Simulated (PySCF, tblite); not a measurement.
# C₅H₁₁NO: Lewis adducts, part 3 of 3

tblite 0.8.0 and PySCF 2.14.0. Atoms count from 0. The steps go on from the part before.

### Step 13. Infrared spectrum with GFN2-xTB

What the job is given:

```
{"job": {"kind": "ir", "xc": "GFN2-xTB", "basis": "xTB"}, "charge": -1, "multiplicity": 1}
C      2.557279     0.142464     1.067525
C      1.697547    -0.114925    -0.226144
O      1.733547    -1.325417    -0.667040
N      0.281405     0.323609     0.237417
C     -0.780046    -0.477608    -0.304851
C     -1.881487    -0.684649     0.743934
C     -1.403395     0.072272    -1.598456
H      2.230957    -0.549747     1.839047
H      3.608041    -0.044387     0.848176
H      2.436552     1.163940     1.428276
H      0.146503     1.309555     0.037626
H     -0.284597    -1.439044    -0.527028
H     -2.628201    -1.394924     0.387497
H     -2.379101     0.261636     0.961880
H     -1.442827    -1.061926     1.663135
H     -1.840568     1.058927    -1.424011
H     -0.636707     0.158908    -2.363754
H     -2.186039    -0.592636    -1.965991
C      2.170056     0.966995    -1.280657
H      3.199418     0.753696    -1.566020
H      1.551788     0.899547    -2.174704
H      2.115954     1.981864    -0.880189
```

The log of the run:

```text
mode    cm-1     km/mol
  1      32.7      3.73
  2      77.1      2.33
  3     165.0      0.42
  4     177.4     12.53
  5     198.9      5.81
  6     212.7      0.58
  7     236.5      6.53
  8     282.7      2.22
  9     294.7      1.09
 10     343.2      2.17
 11     402.5      7.14
 12     430.1      4.52
 13     452.8      2.53
 14     485.5      2.32
 15     563.7      7.16
 16     653.2     83.44
 17     769.2     81.06
 18     818.5     13.77
 19     831.4     43.33
 20     886.6      6.33
 21     925.8      1.00
 22     941.8      8.52
 23     953.4      1.06
 24     998.4      8.62
 25    1011.4      2.21
 26    1053.4    113.86
 27    1068.7    211.36
 28    1113.3    115.01
 29    1143.8      1.03
 30    1185.4    116.10
 31    1250.2      5.37
 32    1288.3     56.53
 33    1317.5    171.72
 34    1332.4      1.56
 35    1350.7     22.49
 36    1376.4      8.33
 37    1385.6     98.58
 38    1391.3     61.05
 39    1491.7      2.85
 40    1498.2      1.40
 41    1500.1      2.73
 42    1504.7      0.13
 43    1506.5      5.96
 44    1509.8      1.82
 45    1513.5      2.03
 46    1522.5      2.89
 47    2822.4     34.79
 48    2936.9     69.94
 49    2954.7     60.43
 50    2968.3    126.51
 51    2974.6     47.00
 52    2977.0    150.65
 53    2986.2    175.59
 54    2987.0     10.14
 55    2995.6    174.11
 56    3004.5     67.08
 57    3030.2     56.11
 58    3041.1     42.67
 59    3045.7     40.21
 60    3345.7     54.78
ZPE 499.555  H(298)-E 530.076  G(298)-E 408.872 kJ/mol  S 406.52 J/(mol K)
```

Which atoms move in the most intense modes:

```
cm⁻¹  km/mol                                 atoms
1069   211.4            C1 31 %, H8 15 %, H19 14 %
1113   115.0                               C4 33 %
1185   116.1            H11 24 %, N3 24 %, C4 23 %
1318   171.7  C1 25 %, H11 22 %, O2 14 %, H10 13 %
2968   126.5                               H9 88 %
2977   150.7                    H13 51 %, H17 38 %
2986   175.6          H12 48 %, H13 23 %, H17 16 %
2996   174.1           H19 33 %, H8 33 %, H20 25 %
```

### Step 14. Geometry optimisation at PBE0-D3(BJ)/ma-def2-SVP

This step treats C₆H₁₄NO−, `CC(C)NC(C)(C)[O-]`.

Settings changed since step 13:

```diff
@@ -1,2 +1,2 @@
-{"job": {"kind": "ir", "xc": "GFN2-xTB", "basis": "xTB"}, "charge": -1, "multiplicity": 1}
+{"job": {"xc": "PBE0", "basis": "ma-def2-SVP", "d3": "d3bj", "grid": 1, "kind": "geom"}, "charge": -1, "multiplicity": 1}
 C      2.557279     0.142464     1.067525
```

The log of the run:

```text
step   0  E = -366.37427465  max force = 0.024150
step   1  E = -366.37731676  max force = 0.002937
step   2  E = -366.37740989  max force = 0.000577
step   3  E = -366.37743993  max force = 0.000380
step   4  E = -366.37746848  max force = 0.000365
step   5  E = -366.37749365  max force = 0.000164
step   6  E = -366.37749595  max force = 0.000290
optimisation converged
```

It took 2.6 min on 1 thread of Arm Neoverse V1, shared host; peak memory 0.98 GiB.

Step by step:

```
step  energy from step 0 (eV)  largest force component (eV/Å)
   0                   0.0000                          1.2418
   1                  -0.0828                          0.1510
   2                  -0.0853                          0.0297
   3                  -0.0861                          0.0195
   4                  -0.0869                          0.0188
   5                  -0.0876                          0.0084
   6                  -0.0877                          0.0149
```

Close pairs (by a distance rule), those that changed most:

```csv
bond,before (Å),after (Å),change (Å)
C1–O2,1.289,1.314,+0.025
C0–C1,1.574,1.555,-0.020
C1–C18,1.583,1.564,-0.019
C0–H9,1.090,1.107,+0.017
C18–H21,1.092,1.109,+0.016
C5–H13,1.091,1.106,+0.015
C6–H17,1.091,1.105,+0.015
C5–H12,1.090,1.105,+0.015
```

The next job starts from the end point, and lists it.

| at the end point | value |
| --- | --- |
| point group (found at 0.08 Å tolerance) | C1 |
| rotational constants (GHz, main isotopes) | 3.166, 1.329, 1.172 |

### Step 15. Single point (C₆H₁₄NO−): wB97X-D3(BJ)/ma-def2-SVP

Geometry: PBE0-D3(BJ)/ma-def2-SVP.

What the job is given:

```
{"job": {"kind": "sp", "xc": "wB97X", "basis": "ma-def2-SVP", "d3": "d3bj", "grid": 2}, "charge": -1, "multiplicity": 1}
C      2.630158     0.135775     0.966534
C      1.689423    -0.041006    -0.258486
O      1.749677    -1.247741    -0.775015
N      0.286945     0.297477     0.287278
C     -0.786774    -0.521336    -0.213053
C     -1.928861    -0.584710     0.798264
C     -1.304619    -0.121187    -1.599646
H      2.371460    -0.640370     1.702980
H      3.677711    -0.010648     0.651384
H      2.535373     1.126426     1.451089
H      0.078846     1.287952     0.167550
H     -0.322226    -1.518656    -0.323766
H     -2.738138    -1.258453     0.462873
H     -2.375195     0.414163     0.960704
H     -1.552048    -0.940081     1.769578
H     -1.682373     0.919292    -1.599531
H     -0.487972    -0.196512    -2.331591
H     -2.127920    -0.777535    -1.936518
C      2.060338     1.071259    -1.293564
H      3.100501     0.919094    -1.626783
H      1.406600     0.976919    -2.174585
H      1.970943     2.100784    -0.891724
```

The log of the run:

```text
coarse grid: 17344 points
cycle   1  E = -366.7114988221  dE =  8.984e-01  |g| = 9.506e-01  |ddm| = 5.489e+00
cycle   2  E = -366.4585485893  dE =  2.530e-01  |g| = 1.476e+00  |ddm| = 1.203e+02
cycle   3  E = -366.9164890414  dE = -4.579e-01  |g| = 1.405e-01  |ddm| = 1.167e+02
cycle   4  E = -366.9205043043  dE = -4.015e-03  |g| = 6.395e-02  |ddm| = 1.542e+00
cycle   5  E = -366.9215238498  dE = -1.020e-03  |g| = 1.325e-02  |ddm| = 1.065e+00
cycle   6  E = -366.9215872153  dE = -6.337e-05  |g| = 4.981e-03  |ddm| = 3.864e-01
cycle   7  E = -366.9216007761  dE = -1.356e-05  |g| = 1.129e-03  |ddm| = 1.926e-01
cycle   8  E = -366.9216027243  dE = -1.948e-06  |g| = 4.557e-04  |ddm| = 8.641e-02
final grid: 164656 points
cycle   9  E = -366.9709775982  dE = -2.966e-05  |g| = 5.156e-03  |ddm| = 7.437e-02
cycle  10  E = -366.9709763586  dE =  1.240e-06  |g| = 6.104e-03  |ddm| = 2.331e-02
cycle  11  E = -366.9709832217  dE = -6.863e-06  |g| = 4.650e-04  |ddm| = 1.533e-02
cycle  12  E = -366.9709832804  dE = -5.870e-08  |g| = 2.135e-04  |ddm| = 2.828e-03
cycle  13  E = -366.9709832974  dE = -1.697e-08  |g| = 4.027e-05  |ddm| = 2.523e-03
cycle  14  E = -366.9709832985  dE = -1.122e-09  |g| = 2.136e-05  |ddm| = 9.613e-04
converged SCF energy = -366.9709832985
```

Run time: 20 s. Hardware: 1 thread of Arm Neoverse V1, shared host; peak memory 1 GiB.

### Step 16. Single point (C6H14NO−): wB97X-D3(BJ)/ma-def2-SVP in dichloromethane

Geometry: PBE0-D3(BJ)/ma-def2-SVP.

Settings changed since step 15:

```diff
@@ -1,2 +1,2 @@
-{"job": {"kind": "sp", "xc": "wB97X", "basis": "ma-def2-SVP", "d3": "d3bj", "grid": 2}, "charge": -1, "multiplicity": 1}
+{"job": {"kind": "sp", "xc": "wB97X", "basis": "ma-def2-SVP", "d3": "d3bj", "grid": 2, "solvent": "dichloromethane"}, "charge": -1, "multiplicity": 1}
 C      2.630158     0.135775     0.966534
```

The log of the run:

```text
final grid: 164656 points
cycle   1  E = -367.0581788457  dE = -4.517e-03  |g| = 4.471e-02  |ddm| = 1.411e+00
cycle   2  E = -367.0585317575  dE = -3.529e-04  |g| = 4.323e-02  |ddm| = 2.615e-01
cycle   3  E = -367.0589012215  dE = -3.695e-04  |g| = 7.132e-03  |ddm| = 1.057e-01
cycle   4  E = -367.0589292823  dE = -2.806e-05  |g| = 3.971e-03  |ddm| = 5.767e-02
cycle   5  E = -367.0589351827  dE = -5.900e-06  |g| = 8.973e-04  |ddm| = 2.350e-02
cycle   6  E = -367.0589355190  dE = -3.363e-07  |g| = 2.991e-04  |ddm| = 6.371e-03
cycle   7  E = -367.0589355564  dE = -3.733e-08  |g| = 1.129e-04  |ddm| = 2.669e-03
cycle   8  E = -367.0589355635  dE = -7.156e-09  |g| = 2.274e-05  |ddm| = 1.509e-03
converged SCF energy = -367.0589355635
```

Run time: 20 s. Hardware: 1 thread of Arm Neoverse V1, shared host; peak memory 1.3 GiB.

### Step 17. Lewis adducts: wB97X-D3(BJ)/ma-def2-SVP

This step combines the energies above: geometries from PBE0-D3(BJ)/ma-def2-SVP, zero-point and thermal terms from GFN2-xTB.

What the job is given:

```
{"job": {"kind": "la", "atoms": [1], "partners": ["H-", "CH3-"], "geom": {"xc": "PBE0", "basis": "ma-def2-SVP", "d3": "d3bj", "grid": 1}, "level": {"xc": "wB97X", "basis": "ma-def2-SVP", "d3": "d3bj", "solvents": ["dichloromethane"]}}, "charge": 0, "multiplicity": 1}
C      2.552213     0.590707     1.048958
C      1.524055    -0.265775     0.347341
O      1.731199    -1.441376     0.099382
N      0.364482     0.358043     0.008423
C     -0.742349    -0.339208    -0.622285
C     -1.623180    -1.035683     0.409805
C     -1.523519     0.626093    -1.499560
H      2.758921     0.152087     2.035701
H      3.488174     0.556325     0.473967
H      2.247606     1.638730     1.178315
H      0.226307     1.317649     0.297446
H     -0.280037    -1.114322    -1.254293
H     -2.423080    -1.609637    -0.082727
H     -2.094770    -0.302676     1.084610
H     -1.024867    -1.733044     1.013304
H     -1.976788     1.433173    -0.898728
H     -0.877143     1.084823    -2.262654
H     -2.342623     0.103076    -2.013973
```

Output (the driver's rows laid out field by field):

```text
Lewis adducts, wB97X-D3(BJ)/ma-def2-SVP // PBE0-D3(BJ)/ma-def2-SVP

row 1
  formula                 C5H12NO
  charge                  -1
  multiplicity            1
  smiles                  CC(C)N[C@H](C)[O-]
  kept                    yes
  pieces                  1
  point_group             C1
  partner                 H-
  start_atom              1
  bound_to                1 C 1.155
  nearest                 1 C 1.155
  parent_bonds_kept       yes
  electronic              97.41
  enthalpy                85.12
  free_energy             51.83
  solution                dichloromethane 5.15
  partner_charge          -0.037

row 2
  formula                 C6H14NO
  charge                  -1
  multiplicity            1
  smiles                  CC(C)NC(C)(C)[O-]
  kept                    yes
  pieces                  1
  point_group             C1
  partner                 CH3-
  start_atom              1
  bound_to                1 C 1.564
  nearest                 1 C 1.564
  parent_bonds_kept       yes
  electronic              162.73
  enthalpy                146.64
  free_energy             96.37
  solution                dichloromethane 75.95
  partner_charge          -0.131
```

Run time: 8.6 min. Hardware: 1 thread of Arm Neoverse V1, shared host; peak memory 0.4 GiB.

Some single points behind these values are not shown above.

Energy given off on binding (kJ/mol, gas phase, 298 K for the thermal columns):

| partner | nearest atom | electronic | enthalpy | free energy |
| --- | --- | --- | --- | --- |
| H- | C1, 1.16 Å | 97.4 | 85.1 | 51.8 |
| CH3- | C1, 1.56 Å | 162.7 | 146.6 | 96.4 |

Enthalpies in a continuum (kJ/mol, same sign): dichloromethane: H- 5.2, CH3- 76.0.

### Step 18. Summary of results

What follows sums up all 3 parts.

```
                                               quantity                  value
              strongest single infrared mode (GFN2-xTB)  1755 cm⁻¹, 511 km/mol
                           zero-point energy (GFN2-xTB)          97.4 kcal/mol
                                            point group                     C1
                   rotational constants (main isotopes)   4.74, 1.57, 1.39 GHz
  binding enthalpy (−ΔH), H- (wB97X-D3(BJ)/ma-def2-SVP)            85.1 kJ/mol
binding enthalpy (−ΔH), CH3- (wB97X-D3(BJ)/ma-def2-SVP)           146.6 kJ/mol
```

**Reading.** All 48 modes are real, so the xTB geometry is a minimum. The strongest single mode, at 1755 cm⁻¹, moves mainly C1 and O2. Unscaled tight-binding wavenumbers are off by several per cent, some by more. Its intensities can rank the bands wrongly. Relaxing lowered the energy by 0.074 eV in 12 steps; the close pair that moved most is C6–H15, from 1.089 to 1.104 Å (PBE0/ma-def2-SVP). At wB97X-D3(BJ)/ma-def2-SVP the binding enthalpy (−ΔH) runs from 85.1 kJ/mol (H-) to 146.6 kJ/mol (CH3-).
